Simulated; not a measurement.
# AlTlIn3B5As5N5: random occupations of a lattice

This session takes AlTlIn3B5As5N5 and sets out to place the elements on a lattice in several ways and compare the relaxed cells.

Program: an electronic-structure code. Level of theory: DFT PBE, scalar-relativistic, plane waves, PAW. These are calculated values, not measurements.

## Step 1: The starting structure

The cell holds 20 atoms (AlAs5B5In3N5Tl): a = 5.832 Å, b = 5.832 Å, c = 8.909 Å, α = 83.74°, β = 70.89°, γ = 70.53°.

The sites of an ideal zinc blende lattice, at a guessed lattice constant, take 1 Al, 3 In, 1 Tl, 5 B; 5 N, 5 As (sublattices apart by semicolons), with a shake of 0.02 Å. Warren-Cowley parameters of the first shell (negative: unlike neighbours preferred): Al-B -0.17, Al-In -0.11, Al-Tl +0.17, B-In +0.00, B-Tl -0.17, In-Tl -0.11. In a cell this small the draw can fall short of the order aimed at.

Its coordinates follow in the input file.

## Step 2: Relaxing on a coarse mesh

A cheap relaxation: coarse mesh, no symmetry, loose thresholds.

Contents of input.yaml:

```yaml
crystal:
  lattice:
    - [2.38099251, 2.38099251, 4.76198502]
    - [-2.38099251, -2.38099251, 4.76198502]
    - [7.14297753, -4.76198502, 2.38099251]
  atoms:
    - { symbol: B, position: [0.098150165, 0.5010743096, 0.8012019004] }
    - { symbol: B, position: [0.6096567734, 0.0001659331, 0.7997862402] }
    - { symbol: B, position: [0.9988438776, 0.0021702419, 0.9975237743] }
    - { symbol: B, position: [0.2915836246, 0.5022412771, 0.4019953493] }
    - { symbol: B, position: [0.4980936217, 0.4975985974, 0.0025111894] }
    - { symbol: "N", position: [0.4818734399, 0.3729425073, 0.8012862982] }
    - { symbol: "N", position: [0.369712257, 0.8727383026, 0.0023906921] }
    - { symbol: "N", position: [0.7701489309, 0.8801407539, 0.2011901944] }
    - { symbol: "N", position: [0.1787972859, 0.8759796342, 0.3997131838] }
    - { symbol: "N", position: [0.875763574, 0.3744957506, 0.0012698287] }
    - { symbol: Al, position: [0.2010958673, 0.9996119287, 0.6012963705] }
    - { symbol: As, position: [0.5791117209, 0.8748640549, 0.6013359834] }
    - { symbol: As, position: [0.9759094075, 0.8723083211, 0.8021601662] }
    - { symbol: As, position: [0.6686160241, 0.3713912618, 0.3995824091] }
    - { symbol: As, position: [0.0731746056, 0.3779462519, 0.6015146006] }
    - { symbol: As, position: [0.2782839498, 0.376833054, 0.1961729465] }
    - { symbol: In, position: [0.7971182854, 0.9997458468, 0.3983155246] }
    - { symbol: In, position: [0.6950748169, 0.5008367225, 0.6010604136] }
    - { symbol: In, position: [0.8986950415, 0.4914658147, 0.1974236046] }
    - { symbol: Tl, position: [0.4097067078, 0.9972517075, 0.1943645017] }
  symmetry: { detect: false }
basis:
  ecutwfc: 420
kpoints:
  mp_grid: { grid: [3, 3, 2], shift: [0.0, 0.0, 0.5] }
hamiltonian:
  xc: pbe
scf:
  occupations: { method: gaussian, width: 0.1 }
  lower_state_search: "off"
output:
  forces: true
  stress: true
  eigenvalues: true
relax:
  adjacent_minimum: "off"
  f_tol: 0.04
  max_steps: 50
  cell: { stress_tol: 0.3 }
```

Launch:

```sh
$ dft run input.yaml --threads 4 --pin off --max-ram 9216MiB --backend cpu --events-out ev --progress --plain --runs-dir out
```

Log:

```text
Warning: RAYON_NUM_THREADS=4 ignored (pool sized by the plan → 4); use --threads N
Engine: dft, aarch64-unknown-linux-gnu
Pseudopotentials: kind: paw
Pseudopotential: B, paw, valence charge 3, recommended cutoff 420 eV (normal), B.paw
Pseudopotential: N, paw, valence charge 5, recommended cutoff 420 eV (normal), N.paw
Pseudopotential: Al, paw, valence charge 3, recommended cutoff 420 eV (normal), Al.paw
Pseudopotential: As, paw, valence charge 15, recommended cutoff 420 eV (normal), As.paw
Pseudopotential: In, paw, valence charge 13, recommended cutoff 420 eV (normal), In.paw
Pseudopotential: Tl, paw, valence charge 13, recommended cutoff 420 eV (normal), Tl.paw
Functional definition: PBE
  parameter kappa = 0.804
  parameter beta = 0.06672455060314922
  exchange = pbe_x(kappa = kappa, mu = beta*pi^2/3)
  correlation = pbe_c(beta = beta)
Crystal: 20 atoms, lattice volume = 269.963 Å³
Basis set: ecut = 420 eV, 5271 PW (Γ), exchange–correlation on 80×80×120 points (8 copies of the dense FFT grid, shifted against one another)
Bands: 105, of which v1, the nominal top of the filled ones, is band 85 counted from 1 (84 counted from 0)
Symmetry: 1 space group operations
k-points: 9 of 18 (time reversal used)
Non-local potential: B, projectors of the file, l = 0: 2, l = 1: 2, l = 2: 1
Non-local potential: N, projectors of the file, l = 0: 2, l = 1: 2, l = 2: 1
Non-local potential: Al, projectors of the file, l = 0: 2, l = 1: 2, l = 2: 1
Non-local potential: As, projectors of the file, l = 0: 2, l = 1: 2, l = 2: 3, l = 3: 1
Non-local potential: In, projectors of the file, l = 0: 2, l = 1: 2, l = 2: 2, l = 3: 2
Non-local potential: Tl, projectors of the file, l = 0: 2, l = 1: 2, l = 2: 2, l = 3: 1
PAW form: soft (Blöchl's): semilocal exchange-correlation on the pseudo side does not see the compensation charge
PAW one-centre angular grid: B, 110 points (default); XC on 64 Gauss nodes
PAW one-centre angular grid: N, 110 points (default); XC on 64 Gauss nodes
PAW one-centre angular grid: Al, 110 points (default); XC on 64 Gauss nodes
PAW one-centre angular grid: As, 590 points (default); XC on 64 Gauss nodes
PAW one-centre angular grid: In, 590 points (default); XC on 64 Gauss nodes
PAW one-centre angular grid: Tl, 590 points (default); XC on 64 Gauss nodes
Initial density: superposition of atomic densities (neutral atoms: chi_scale 0, normalization atom), corrected by the library's trained network
Initial wavefunctions: pseudopotential atomic-orbital guess
Functional: x = pbe(κ = 0.804, μ = 0.2195149727645171), c = pbe(β = 0.06672455060314922)
SCF iter   1: F=—  HF=-55721.638308 eV  |F-HF|=—  |Δ(HF+E_count)|=         —  Δρ=4.64e-3  dr2=7.48e-2  ethr=1.77e-3  ⟨swp⟩=6.8  Hψ=4082  notcnv=0  defer=7
preconditioner: auto → Resta (q_TF=auto, 2.526 Å⁻¹)  ε∞=4.6  [insulator: Δε(μ)=0.975 eV  Ē_g=13.116 eV  σ=0.100 eV  W_gap=1.00  n_scr=78 (ndim 8)  ℏωp=24.8 eV  f_vac=0.003  D(μ)=0.00/eV (n_scr^D=0)  ε∞_Penn≈4.6]
SCF iter   2: F=—  HF=-55721.628384 eV  |F-HF|=—  |Δ(HF+E_count)|=   9.92e-3  Δρ=2.36e-3  dr2=2.04e-2  ethr=4.40e-5  ⟨swp⟩=2.0  Hψ=1168  notcnv=0  defer=13
SCF iter   3: F=—  HF=-55721.625060 eV  |F-HF|=—  |Δ(HF+E_count)|=   3.32e-3  Δρ=4.47e-4  dr2=7.91e-4  ethr=1.20e-5  ⟨swp⟩=2.0  Hψ=1170  notcnv=0  defer=13
SCF iter   4: F=—  HF=-55721.625010 eV  |F-HF|=—  |Δ(HF+E_count)|=   5.04e-5  Δρ=1.42e-4  dr2=7.64e-5  ethr=4.65e-7  ⟨swp⟩=2.0  Hψ=1572  notcnv=0  defer=13
SCF iter   5: F=—  HF=-55721.625026 eV  |F-HF|=—  |Δ(HF+E_count)|=   1.66e-5  Δρ=5.31e-5  dr2=9.65e-6  ethr=4.49e-8  ⟨swp⟩=2.0  Hψ=1572  notcnv=0  defer=13
SCF iter   6: F=—  HF=-55721.625025 eV  |F-HF|=—  |Δ(HF+E_count)|=   1.01e-6  Δρ=2.27e-5  dr2=1.44e-6  ethr=5.68e-9  ⟨swp⟩=2.0  Hψ=1588  notcnv=0  defer=14
SCF iter   7: F=—  HF=-55721.625026 eV  |F-HF|=—  |Δ(HF+E_count)|=   1.07e-6  Δρ=5.76e-6  dr2=1.02e-7  ethr=8.45e-10  ⟨swp⟩=2.0  Hψ=1572  notcnv=0  defer=14
[... 38 lines left out ...]
  atom   1  B      0.47820258     0.31813033    -0.07992714
  atom   2  B      0.01148589    -0.27580563    -0.20700097
  atom   3  B      0.18072702    -0.09873278    -0.11751767
  atom   4  B      0.24215904     0.35396716    -0.02461207
  atom   5  B      0.10793755    -0.14713480    -0.03457067
  atom   6  N     -0.26252998    -0.21205902    -0.10156992
  atom   7  N     -0.06540559     0.30235425     0.24644124
  atom   8  N     -0.11198282     0.20282768    -0.03452022
  atom   9  N      0.34968798    -0.34118077     0.19392948
  atom  10  N     -0.27439913    -0.38825312     0.27043311
  atom  11  Al    -0.13861012    -0.08047708    -0.24803792
  atom  12  As     0.08135311     0.14608266    -0.18498340
  atom  13  As    -0.78189603     0.05657066     0.52314015
  atom  14  As    -0.18439107    -0.11168244     0.05920442
  atom  15  As     0.19710860     0.01591267    -0.25634691
  atom  16  As    -0.04955709    -0.03877572     0.04457517
  atom  17  In     0.01094520     0.07502427    -0.03145960
  atom  18  In     0.08476039     0.22762728    -0.06623042
  atom  19  In     0.10385192     0.01555331     0.02304745
  atom  20  Tl     0.02056479    -0.01993850     0.02600516
  max |Σ_I F_I| component: 1.23e-5 eV/Å
--- Stress (GPa, compression-positive) ---
       -1.161511      -0.749311       0.546102
       -0.749308      -0.201833      -0.012816
        0.546108      -0.012803       0.161342
  P = ⅓ Tr σ = -0.4007 GPa (-4.007 kbar)
--- Band table (eV; the first three rows and the last of 9) ---
[... 4 lines left out ...]
End of that report.
Error: variable-cell relaxation did not converge after 50 `relax_step` rows, as none of its last 2 fresh-basis SCF(s) at a relaxed cell met both thresholds with a finite energy. The last misses `relax.cell.stress_tol`: largest allowed force component 2.63e-2 eV/Å (`relax.f_tol` 4.00e-2 eV/Å), stress off the target on the free part of the cell 1.12e0 GPa (`relax.cell.stress_tol` 3.00e-1 GPa), F+E_penalty+E_count -55756.99810026 eV. The closest is row 40, whose structure comes with this error. Larger ratio of force or stress to its threshold at each such SCF whose figures are numbers: 8.932, 3.740. The dense FFT grid had 40×40×60 points at the cell where the steps before the first such SCF started and, at each such SCF in turn, 45×45×60, 45×45×60, so 1 of them had another grid than the one listed just before. After the last such SCF `relax.max_steps` ran out. If the threshold ratios fall while the rows' cell is stable, continue in a new run from this error's structure with a larger `relax.max_steps`. Ratios that fall only as the cell collapses won't converge, and for ratios that don't fall see `relax.cell`. Where this run's directory can be resumed (`checkpoint.write`), a resume goes on for up to `relax.max_steps` more
  cell:  # Å, volume = 331.9421 Å³
    - [3.136030585037865, 3.4495538822426166, 4.622559786558492]
    - [-2.7094511161803485, -3.2567182516445055, 4.312852236830679]
    - [6.999072403817325, -4.7822682110132195, 2.4573697921913746]
  atoms:
    - { symbol: B, position: [0.13153878558147453, 0.39735899905136873, 0.8468448193554791] }
    - { symbol: B, position: [0.7070042688303508, -0.20952890659974643, 0.8285827681749945] }
    - { symbol: B, position: [0.9314347854155931, 0.06222703881719882, 1.0222693530353437] }
    - { symbol: B, position: [0.21205477086962898, 0.6213125848754233, 0.41588916327962167] }
    - { symbol: B, position: [0.3878922225079381, 0.5289300627872928, -0.014582467921740875] }
    - { symbol: N, position: [0.3387683035637432, 0.4520384998880433, 0.8548748820154195] }
    - { symbol: N, position: [0.5822666407861887, 0.6520246639280246, -0.03377440521481155] }
    - { symbol: N, position: [0.8479557947662537, 0.9229754002105363, 0.16848362292401053] }
    - { symbol: N, position: [0.21680643753655982, 0.8583960163927037, 0.41041026083948995] }
    - { symbol: N, position: [0.9603210319213855, 0.2937677930362109, -0.023676427881890137] }
    - { symbol: Al, position: [0.27348910398971643, 1.0146838411679775, 0.5607105072628971] }
    - { symbol: As, position: [0.617466168269329, 0.9365803913678141, 0.6294113658897397] }
    - { symbol: As, position: [1.0128204196642108, 0.8645518899360484, 0.82373499067148] }
    - { symbol: As, position: [0.48640578014045394, 0.3970656528806218, 0.3951982269156577] }
    - { symbol: As, position: [0.054249415884306706, 0.3951900605663638, 0.6277731205446669] }
    - { symbol: As, position: [0.1622817675930079, 0.4555825504877781, 0.22845087601984126] }
    - { symbol: In, position: [0.9385776784556251, 1.032282381402146, 0.3598003544029387] }
    - { symbol: In, position: [0.6271775039171739, 0.45522908068663925, 0.6473160723255357] }
    - { symbol: In, position: [0.8016582798229903, 0.5708651744263062, 0.12999019795361413] }
    - { symbol: Tl, position: [0.4592408172840704, 1.0402690962912526, 0.12438789100771303] }
```

It took 10 min on 4 threads of Arm Neoverse V2, shared host; peak memory 1.1 GiB.

The steps of the relaxation, one in 2:

| step | energy from step 1 (eV/cell) | largest force component (eV/Å) | pressure (GPa) | volume (Å³) |
| --- | --- | --- | --- | --- |
| 1 | 0.0000 | 13.0049 | 44.68 | 269.96 |
| 3 | -22.7925 | 2.4945 | 0.99 | 302.60 |
| 5 | -28.7772 | 1.8259 | 3.07 | 292.38 |
| 7 | -30.7260 | 0.9770 | 1.04 | 298.41 |
| 9 | -31.8646 | 1.9768 | 1.33 | 311.05 |
| 11 | -32.6245 | 1.3720 | -0.27 | 321.46 |
| 13 | -33.2239 | 0.7328 | -0.44 | 326.47 |
| 15 | -33.7059 | 0.6970 | -0.63 | 324.28 |
| 17 | -34.0399 | 0.4340 | 0.67 | 318.43 |
| 19 | -34.1195 | 0.5303 | -0.35 | 322.95 |
| 21x | -34.0604 | 0.6905 | 0.13 | 325.57 |
| 23x | -34.1835 | 0.2315 | 0.03 | 324.87 |
| 25 | -34.5616 | 0.0337 | 1.19 | 324.75 |
| 27 | -34.6422 | 0.1390 | 0.19 | 329.84 |
| 29 | -34.7380 | 0.2543 | -0.72 | 336.65 |
| 31 | -34.9629 | 0.7469 | -0.35 | 335.74 |
| 33 | -35.2067 | 0.2899 | 0.20 | 331.64 |
| 35 | -35.2148 | 0.4402 | 0.16 | 331.87 |
| 37 | -35.2386 | 0.0890 | 0.03 | 331.95 |
| 39 | -35.2441 | 0.0296 | 0.00 | 331.94 |
| 41 | -35.3895 | 0.0610 | 0.00 | 334.31 |
| 43 | -35.3993 | 0.0738 | -0.03 | 334.64 |
| 45 | -35.4044 | 0.0503 | 0.00 | 334.57 |
| 47 | -35.4098 | 0.0910 | -0.01 | 335.07 |
| 49 | -35.4876 | 0.8913 | -0.23 | 336.88 |
| 50 | -35.8058 | 0.7819 | -0.19 | 336.82 |

Step 1 is the start. Steps 25, 40 repeat the geometry before on a plane-wave basis chosen anew for that cell, so the energy can jump there without any move; the table keeps such jumps. 3 steps were tried and not accepted (21, 23, 34; marked x where the table lists them). After 50 steps the program gave up without meeting its thresholds.

| input's cell | before | last step | change |
| --- | --- | --- | --- |
| a (Å) | 5.832 | 6.684 | +14.6 % |
| b (Å) | 5.832 | 6.124 | +5.0 % |
| c (Å) | 8.909 | 8.861 | -0.5 % |
| α (°) | 83.74 | 78.94 | -4.79° |
| β (°) | 70.89 | 73.28 | +2.39° |
| γ (°) | 70.53 | 95.21 | +24.68° |
| volume (Å³/atom) | 13.50 | 16.84 | +24.8 % |

Largest move: N7, 2.10 Å, apart from the change of the cell.

(Continued in part 2 of 3.)
